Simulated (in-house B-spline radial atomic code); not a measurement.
**Cs⁶⁺: density, ELF and screening along the radius**

How do the shells of Cs⁶⁺ show in real space, and how much do the settings move them?

The numbers are computed with in-house B-spline radial atomic code version 1 (several methods, spin-polarised, as named in each step; spherical all-electron atom at the radial basis limit), except any that are marked as measured or tabulated.

### 1 The atom as given

```
element       : caesium (Z = 55)
charge        : +6
electrons     : 49
configuration : [Kr] 4d10 5s2 5p1
nucleus       : point (non-relativistic runs) or finite (X2C runs)
```

Outer shells as boxes (Hund's rule):

[Kr] 4d10 5s2 5p1
```
[Kr] core
4d [↑↓][↑↓][↑↓][↑↓][↑↓]
5s [↑↓]
5p [↑ ][  ][  ]
```

Where spins are not typed, each open shell is filled with up spins first.

### 2 LDA (VWN5), non-rel.

The run's settings:

```ini
Z = 55
electrons = 49.0
configuration = [Kr] 4d10 5s2 5p1
hamiltonian = nr
method = lda,vwn
spin_polarised = True
```

Run with:

```sh
$ python run_scf.py task.json out
```

One command runs all members of the session, one after another, from task.json.

Main fields of the result record, rounded:

```text
{
  "status": "converged",
  "scf [iteration, energy, orbital gradient]": [
    [1, -7512.17999628, 1.12],
    [2, -7530.47898136, 0.837],
    [3, -7541.38107465, 0.189],
    [4, -7542.00066087, 0.04],
    [5, -7542.02079935, 0.0231],
    [6, -7542.03002723, 0.00346],
    [7, -7542.03010737, 0.000109],
    [8, -7542.03010746, 3.14e-06],
    [9, -7542.03010746, 1.27e-07]
  ],
  "energy [hartree]": {"total": -7542.03010746, "kinetic": 7538.3782816, "nuclear": -17753.0869804, "coulomb": 2850.9584877, "xc": -178.279896329},
  "orbitals [hartree, bohr; first row names the columns]": [
    ["name", "occ", "eps", "<r>", "<r^2>", "<1/r>", "r_max", "density_at_nucleus", "spin_orbit_zeta"],
    ["1s up", 1.0, -1259.501, 0.027647, 0.0010221, 54.425, 0.018317, 51854.0, "-"],
    ["1s down", 1.0, -1259.4984, 0.027647, 0.0010221, 54.425, 0.018317, 51854.0, "-"],
    ["2s up", 1.0, -194.70976, 0.11875, 0.016551, 12.521, 0.10101, 5474.4, "-"],
    ["2s down", 1.0, -194.70827, 0.11875, 0.016551, 12.521, 0.10101, 5474.4, "-"],
    ["2p up", 3.0, -183.72845, 0.101, 0.012392, 12.543, 0.07883, "-", 7.7583],
    ["2p down", 3.0, -183.72625, 0.101, 0.012392, 12.543, 0.07883, "-", 7.7583],
    ["3s up", 1.0, -42.558006, 0.31363, 0.11217, 4.5972, 0.28642, 1092.8, "-"],
    ["3s down", 1.0, -42.555574, 0.31363, 0.11217, 4.5972, 0.28643, 1092.8, "-"],
    ["3p up", 3.0, -37.874287, 0.30361, 0.10668, 4.5293, 0.2729, "-", 1.472],
    ["3p down", 3.0, -37.871655, 0.3036, 0.10668, 4.5294, 0.2729, "-", 1.472],
    ["3d up", 5.0, -29.128027, 0.27404, 0.088579, 4.4062, 0.221, "-", 0.20822],
    ["3d down", 5.0, -29.125578, 0.27403, 0.088574, 4.4062, 0.221, "-", 0.20823],
    ["4s up", 1.0, -10.11491, 0.72326, 0.59004, 1.9172, 0.66944, 244.53, "-"],
    ["4s down", 1.0, -10.109543, 0.72304, 0.5896, 1.9175, 0.66947, 244.59, "-"],
    ["4p up", 3.0, -8.4242446, 0.74964, 0.63877, 1.8218, 0.68372, "-", 0.30444],
    ["4p down", 3.0, -8.4182917, 0.74923, 0.63793, 1.8225, 0.68373, "-", 0.30463],
    ["4d up", 5.0, -5.489177, 0.82256, 0.78437, 1.606, 0.71578, "-", 0.034259],
    ["4d down", 5.0, -5.4809753, 0.82113, 0.78124, 1.6081, 0.71564, "-", 0.03435],
    ["5s up", 1.0, -3.2733181, 1.6284, 2.9512, 0.80938, 1.5242, 49.522, "-"],
    ["5s down", 1.0, -3.2328545, 1.6264, 2.9463, 0.8115, 1.5198, 49.921, "-"],
    ["5p up", 1.0, -2.7709507, 1.7637, 3.4699, 0.74302, 1.6433, "-", 0.057389]
  ],
  "sum_r [bohr^k]": {"-1": 322.7834, "1": 25.26778, "2": 24.06492},
  "density_at_nucleus [bohr^-3]": 117430.7,
  "spin_density_at_nucleus [bohr^-3]": -0.551959,
  "mass_velocity [hartree]": -750.8823,
  "darwin [hartree]": 540.2501,
  "radius_at_0.001 [bohr]": 3.075,
  "radius_enclosing_fraction [bohr]": {"0.5": 0.348, "0.9": 1.12, "0.99": 2.193},
  "slater [hartree]": {
    "F0(5s up,5s up)": 0.55123,
    "F0(5s up,5s down)": 0.55156,
    "F0(5s up,5p up)": 0.52841,
    "G1(5s up,5p up)": 0.36531,
    "F0(5s down,5s down)": 0.5519,
    "F0(5s down,5p up)": 0.52868,
    "F0(5p up,5p up)": 0.50897,
    "F2(5p up,5p up)": 0.2786
  }
}
```

Run time: 0.41 s. Hardware: 1 thread, shared host.

radius_at_0.001 is where the density falls to 0.001 electrons per bohr³.

The record's radial tables, every 2nd point:

```
r (bohr)  4πr²n (1/bohr)      ELF  screened charge r·V (e)  reduced gradient s  4πr²(n↑−n↓)
 0.00437           17.43   0.9989                    53.61              0.4248     -0.00004
 0.00662           31.27   0.9978                    52.91              0.4594      0.00004
  0.0100           49.41   0.9941                    51.92              0.5142    0.0005736
  0.0152           65.53   0.9733                    50.50              0.6000     0.002887
  0.0229           68.71   0.8237                    48.59              0.6976      0.01022
  0.0347           61.78   0.3838                    46.01              0.6277      0.02727
  0.0526           70.36   0.4243                    42.56              0.3063      0.04651
  0.0795           90.96   0.7317                    38.19              0.3463      0.03108
   0.120           77.88   0.5162                    33.07              0.4962    -0.004559
   0.182           70.73   0.4290                    27.23              0.2415      0.06964
   0.276           71.99   0.7570                    21.20              0.4194      0.05590
   0.417           30.71   0.2340                    16.03              0.6342      0.05063
   0.632           30.99   0.6936                    11.25              0.2330       0.2004
   0.956           18.09   0.6302                    7.938              0.7044      0.01481
    1.45           4.842   0.2592                    6.525              0.9297       0.7414
    2.19           1.265   0.6532                    6.062               1.814       0.4792
    3.32         0.05505  0.08732                    6.001               8.390      0.02918
    5.02       0.0001330  0.00004                    6.000               90.13      0.00009
```

### 3 PBE, non-rel.

The run's settings:

```ini
Z = 55
electrons = 49.0
configuration = [Kr] 4d10 5s2 5p1
hamiltonian = nr
method = pbe,pbe
spin_polarised = True
```

Result record:

```text
{
  "status": "converged",
  "iterations": 9,
  "energy [hartree]": {"total": -7547.58681066, "kinetic": 7545.11444253, "nuclear": -17760.3254284, "coulomb": 2851.5277059, "xc": -183.903530741},
  "orbitals [hartree, bohr; first row names the columns]": [
    ["name", "occ", "eps", "<r>"],
    ["1s up", 1.0, -1260.7763, 0.027626],
    ["1s down", 1.0, -1260.7739, 0.027626],
    ["2s up", 1.0, -194.85726, 0.11866],
    ["2s down", 1.0, -194.85616, 0.11866],
    ["2p up", 3.0, -183.78014, 0.10097],
    ["2p down", 3.0, -183.7781, 0.10097],
    ["3s up", 1.0, -42.595131, 0.31315],
    ["3s down", 1.0, -42.593075, 0.31314],
    ["3p up", 3.0, -37.882863, 0.30328],
    ["3p down", 3.0, -37.880478, 0.30327],
    ["3d up", 5.0, -29.116376, 0.27387],
    ["3d down", 5.0, -29.114123, 0.27386],
    ["4s up", 1.0, -10.132701, 0.7228],
    ["4s down", 1.0, -10.127373, 0.72262],
    ["4p up", 3.0, -8.4315474, 0.74933],
    ["4p down", 3.0, -8.4256722, 0.74893],
    ["4d up", 5.0, -5.4846399, 0.82216],
    ["4d down", 5.0, -5.4763484, 0.82055],
    ["5s up", 1.0, -3.2581089, 1.6319],
    ["5s down", 1.0, -3.2106251, 1.6301],
    ["5p up", 1.0, -2.756715, 1.7696]
  ],
  "sum_r [bohr^k]": {"-1": 322.915, "1": 25.26826, "2": 24.0865}
}
```

Wall time 0.17 s (1 thread, shared host).

The record's radial tables, every 4th point:

```
r (bohr)  4πr²n (1/bohr)      ELF  screened charge r·V (e)  reduced gradient s  4πr²(n↑−n↓)
 0.00438           17.53   0.9989                    53.60              0.4250     -0.00004
  0.0100           49.48   0.9941                    51.92              0.5143    0.0005641
  0.0230           68.68   0.8200                    48.57              0.6989      0.01015
  0.0526           70.38   0.4244                    42.56              0.3056      0.04565
   0.121           77.33   0.5063                    32.95              0.4967    -0.004676
   0.276           72.10   0.7578                    21.20              0.4195      0.05463
   0.633           31.07   0.6968                    11.23              0.2313       0.1962
    1.45           4.807   0.2558                    6.527              0.9287       0.7402
    3.33         0.05581  0.08738                    6.001               8.277      0.02977
```

### 4 Hartree-Fock, non-rel.

The run's settings:

```ini
Z = 55
electrons = 49.0
configuration = [Kr] 4d10 5s2 5p1
hamiltonian = nr
method = hf
spin_polarised = True
```

Result record:

```text
{
  "status": "converged",
  "iterations": 10,
  "energy [hartree]": {"total": -7545.63613646, "kinetic": 7545.63612104, "nuclear": -17759.9443805, "coulomb": 2850.41473553, "exact_exchange": -181.742612557},
  "orbitals [hartree, bohr; first row names the columns]": [
    ["name", "occ", "eps", "<r>"],
    ["1s up", 1.0, -1275.5051, 0.027624],
    ["1s down", 1.0, -1275.5001, 0.027623],
    ["2s up", 1.0, -200.84892, 0.11852],
    ["2s down", 1.0, -200.84633, 0.11852],
    ["2p up", 3.0, -189.0241, 0.10103],
    ["2p down", 3.0, -189.01919, 0.10103],
    ["3s up", 1.0, -45.375252, 0.31152],
    ["3s down", 1.0, -45.369881, 0.31151],
    ["3p up", 3.0, -40.275689, 0.30215],
    ["3p down", 3.0, -40.267921, 0.30217],
    ["3d up", 5.0, -30.911706, 0.273],
    ["3d down", 5.0, -30.908081, 0.27299],
    ["4s up", 1.0, -11.330822, 0.72093],
    ["4s down", 1.0, -11.317227, 0.72108],
    ["4p up", 3.0, -9.3937744, 0.74976],
    ["4p down", 3.0, -9.3775913, 0.74977],
    ["4d up", 5.0, -5.9994701, 0.82222],
    ["4d down", 5.0, -5.9893582, 0.82038],
    ["5s up", 1.0, -3.4645335, 1.6545],
    ["5s down", 1.0, -3.3428198, 1.6557],
    ["5p up", 1.0, -2.9451183, 1.7914]
  ],
  "sum_r [bohr^k]": {"-1": 322.9081, "1": 25.31959, "2": 24.28074}
}
```

It took 0.29 s on 1 thread, shared host.

The record's radial tables, every 4th point:

```
r (bohr)  4πr²n (1/bohr)      ELF  screened charge r·V (e)  reduced gradient s  4πr²(n↑−n↓)
 0.00439           17.59   0.9989                    53.60              0.4248      0.00005
  0.0101           49.95   0.9939                    51.89              0.5157    0.0007920
  0.0231           68.64   0.8170                    48.55              0.7001      0.01011
  0.0530           70.75   0.4306                    42.49              0.3017      0.04481
   0.122           76.78   0.4963                    32.85              0.4973    -0.005008
   0.279           71.46   0.7599                    21.05              0.4301      0.04976
   0.639           31.17   0.7104                    11.15              0.2351       0.1873
    1.47           4.542   0.2441                    6.516              0.9326       0.7440
    3.36         0.05620  0.09584                    6.001               8.254      0.02899
```

### 5 exchange-only LDA, non-rel.

The settings differ from step 4 so:

```diff
@@ -4,3 +4,3 @@
 hamiltonian = nr
-method = hf
+method = lda,
 spin_polarised = True
```

Result record:

```text
{
  "status": "converged",
  "iterations": 9,
  "energy [hartree]": {"total": -7537.04132277, "kinetic": 7537.04132125, "nuclear": -17750.6010813, "coulomb": 2849.76358418, "xc": -173.245146883},
  "orbitals [hartree, bohr; first row names the columns]": [
    ["name", "occ", "eps", "<r>"],
    ["1s up", 1.0, -1259.3772, 0.027648],
    ["1s down", 1.0, -1259.3746, 0.027648],
    ["2s up", 1.0, -194.6079, 0.11875],
    ["2s down", 1.0, -194.60648, 0.11875],
    ["2p up", 3.0, -183.62465, 0.101],
    ["2p down", 3.0, -183.62251, 0.101],
    ["3s up", 1.0, -42.468706, 0.31366],
    ["3s down", 1.0, -42.466237, 0.31366],
    ["3p up", 3.0, -37.784443, 0.30364],
    ["3p down", 3.0, -37.781777, 0.30364],
    ["3d up", 5.0, -29.037182, 0.27408],
    ["3d down", 5.0, -29.034725, 0.27408],
    ["4s up", 1.0, -10.036662, 0.72356],
    ["4s down", 1.0, -10.030806, 0.72327],
    ["4p up", 3.0, -8.3466368, 0.75009],
    ["4p down", 3.0, -8.3400116, 0.74954],
    ["4d up", 5.0, -5.4136413, 0.82371],
    ["4d down", 5.0, -5.4040249, 0.82179],
    ["5s up", 1.0, -3.2210397, 1.6347],
    ["5s down", 1.0, -3.1664691, 1.6298],
    ["5p up", 1.0, -2.7220987, 1.7726]
  ],
  "sum_r [bohr^k]": {"-1": 322.7382, "1": 25.29917, "2": 24.16221}
}
```

Wall time 0.16 s (1 thread, shared host).

The record's radial tables, every 4th point:

```
r (bohr)  4πr²n (1/bohr)      ELF  screened charge r·V (e)  reduced gradient s  4πr²(n↑−n↓)
 0.00438           17.49   0.9989                    53.60              0.4250     -0.00009
  0.0100           49.41   0.9941                    51.92              0.5142    0.0004258
  0.0230           68.66   0.8203                    48.57              0.6984      0.01006
  0.0527           70.46   0.4259                    42.55              0.3055      0.04542
   0.121           77.37   0.5068                    32.96              0.4959    -0.006002
   0.277           71.71   0.7570                    21.16              0.4227      0.05261
   0.634           30.98   0.6968                    11.23              0.2354       0.1877
    1.45           4.839   0.2576                    6.531              0.9304       0.7339
    3.33         0.05619  0.08942                    6.001               8.260      0.03013
```

### 6 LDA (PW92), non-rel.

The settings differ from step 5 so:

```diff
@@ -4,3 +4,3 @@
 hamiltonian = nr
-method = lda,
+method = lda,pw
 spin_polarised = True
```

Result record:

```text
{
  "status": "converged",
  "iterations": 9,
  "energy [hartree]": {"total": -7542.00850911, "kinetic": 7538.37735122, "nuclear": -17753.0804519, "coulomb": 2850.95270671, "xc": -178.258115115},
  "orbitals [hartree, bohr; first row names the columns]": [
    ["name", "occ", "eps", "<r>"],
    ["1s up", 1.0, -1259.5009, 0.027647],
    ["1s down", 1.0, -1259.4983, 0.027647],
    ["2s up", 1.0, -194.70952, 0.11875],
    ["2s down", 1.0, -194.70802, 0.11875],
    ["2p up", 3.0, -183.72822, 0.101],
    ["2p down", 3.0, -183.72602, 0.101],
    ["3s up", 1.0, -42.557656, 0.31363],
    ["3s down", 1.0, -42.555222, 0.31363],
    ["3p up", 3.0, -37.873942, 0.30361],
    ["3p down", 3.0, -37.871307, 0.3036],
    ["3d up", 5.0, -29.127691, 0.27404],
    ["3d down", 5.0, -29.125239, 0.27403],
    ["4s up", 1.0, -10.114502, 0.72326],
    ["4s down", 1.0, -10.109136, 0.72304],
    ["4p up", 3.0, -8.4238373, 0.74964],
    ["4p down", 3.0, -8.4178895, 0.74923],
    ["4d up", 5.0, -5.4887711, 0.82256],
    ["4d down", 5.0, -5.4805899, 0.82114],
    ["5s up", 1.0, -3.2729375, 1.6284],
    ["5s down", 1.0, -3.2328638, 1.6265],
    ["5p up", 1.0, -2.7705765, 1.7637]
  ],
  "sum_r [bohr^k]": {"-1": 322.7833, "1": 25.26803, "2": 24.06577}
}
```

It took 0.16 s on 1 thread, shared host.

Fields along the radius, from the same record (one point in 4):

```
r (bohr)  4πr²n (1/bohr)      ELF  screened charge r·V (e)  reduced gradient s  4πr²(n↑−n↓)
 0.00437           17.43   0.9989                    53.61              0.4248     -0.00004
  0.0100           49.41   0.9941                    51.92              0.5142    0.0005789
  0.0229           68.71   0.8237                    48.59              0.6976      0.01022
  0.0526           70.36   0.4243                    42.56              0.3063      0.04652
   0.120           77.88   0.5162                    33.07              0.4962    -0.004526
   0.276           71.99   0.7570                    21.20              0.4194      0.05593
   0.632           30.99   0.6936                    11.25              0.2330       0.2006
    1.45           4.842   0.2591                    6.525              0.9297       0.7414
    3.32         0.05507  0.08736                    6.001               8.388      0.02918
```

### 7 The runs side by side

| run | total energy (hartree) | highest level (eV) | radius holding 50 / 90 / 99 % (bohr) | radius at n = 0.001 (bohr) | ELF minima on the full grid (bohr) |
| --- | --- | --- | --- | --- | --- |
| LDA (VWN5), non-rel. | -7542.0301 | -75.401 | 0.348 / 1.12 / 2.19 | 3.08 | 0.043, 0.15, 0.42, 1.4 |
| PBE, non-rel. | -7547.5868 | -75.014 | 0.348 / 1.12 / 2.20 | 3.08 | 0.043, 0.15, 0.42, 1.4 |
| Hartree-Fock, non-rel. | -7545.6361 | -80.141 | 0.347 / 1.12 / 2.22 | 3.11 | 0.043, 0.15, 0.42, 1.5 |
| exchange-only LDA, non-rel. | -7537.0413 | -74.072 | 0.348 / 1.12 / 2.20 | 3.09 | 0.043, 0.15, 0.42, 1.4 |
| LDA (PW92), non-rel. | -7542.0085 | -75.391 | 0.348 / 1.12 / 2.19 | 3.08 | 0.043, 0.15, 0.42, 1.4 |

What this shows: In the first run ELF has 4 minima on the grid, which mark the borders between shells. On the record's full grid the screened charge (r times the electrostatic potential) falls from 54.9 near the nucleus to 6.00 at 6.2 bohr; far out it tends to the net charge, 6. The grid is coarse (about 23 % a step), so the places of minima are rough.

Members of this set that are not shown: 4 used exact exchange with fractional occupations of an open shell, which is unsound here.
